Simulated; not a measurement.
# Ca3Mg: the cost of one run

Computed with an electronic-structure code (DFT PBE, scalar-relativistic, plane waves, PAW, unless a step's input says otherwise).

## (1) The structure to begin with

Symmetry: Fm-3m, No. 225, cubic system. The conventional cell has a = 9.036 Å, b = 9.036 Å, c = 9.036 Å, α = 90.00°, β = 90.00°, γ = 90.00°. Around Sr (site symmetry m-3m) lie 8 Ca at 3.91 Å. Ca (site symmetry -43m) is surrounded by 4 Ca at 3.91 Å and 4 Sr at 3.91 Å. Ca (site symmetry m-3m) has 8 Ca at 3.91 Å as nearest neighbours.

Coordinates:

```cif
data_structure
_symmetry_space_group_name_H-M 'Fm-3m'
_symmetry_Int_Tables_number 225
_cell_length_a 9.0358
_cell_length_b 9.0358
_cell_length_c 9.0358
_cell_angle_alpha 90.000
_cell_angle_beta 90.000
_cell_angle_gamma 90.000
_cell_volume 737.72
loop_
_atom_site_label
_atom_site_type_symbol
_atom_site_symmetry_multiplicity
_atom_site_Wyckoff_symbol
_atom_site_fract_x
_atom_site_fract_y
_atom_site_fract_z
_atom_site_occupancy
Sr1 Sr 4 b 0.00000 0.50000 0.00000 1
Ca1 Ca 8 c 0.75000 0.75000 0.75000 1
Ca2 Ca 4 a 0.00000 0.00000 0.00000 1
```

The structure comes from the Materials Project (structure only).

## (2) Substitution of an element, cell strained: Sr → Mg, first probe

What differs from the listed cell: Mg takes all sites of Sr, and lengths are scaled by 0.955 as a first guess of the size; strain xx, yy, zz, yz, xz, xy = -1.3, -1.3, -1.3, +0.0, +0.0, +0.0 %.

input.yaml reads:

```yaml
crystal:
  lattice:
    - [0.0, 4.2580633369, 4.2580633369]
    - [4.2580633369, 0.0, 4.2580633369]
    - [4.2580633369, 4.2580633369, 0.0]
  atoms:
    - { symbol: Mg, position: [0.0, 0.0, 0.0] }
    - { symbol: Ca, position: [0.25, 0.25, 0.25] }
    - { symbol: Ca, position: [0.75, 0.75, 0.75] }
    - { symbol: Ca, position: [0.5, 0.5, 0.5] }
basis:
  ecutwfc: 420
kpoints:
  mp_grid: { grid: [4, 4, 4] }
hamiltonian:
  xc: pbe
scf:
  occupations: { method: gaussian, width: 0.1 }
output:
  forces: true
  stress: true
  eigenvalues: true
```

Q: Estimate wall time and peak memory on 1 thread of an x86-64 CPU, shared host.

About 3.2 s, with a peak of 0.42 GiB.
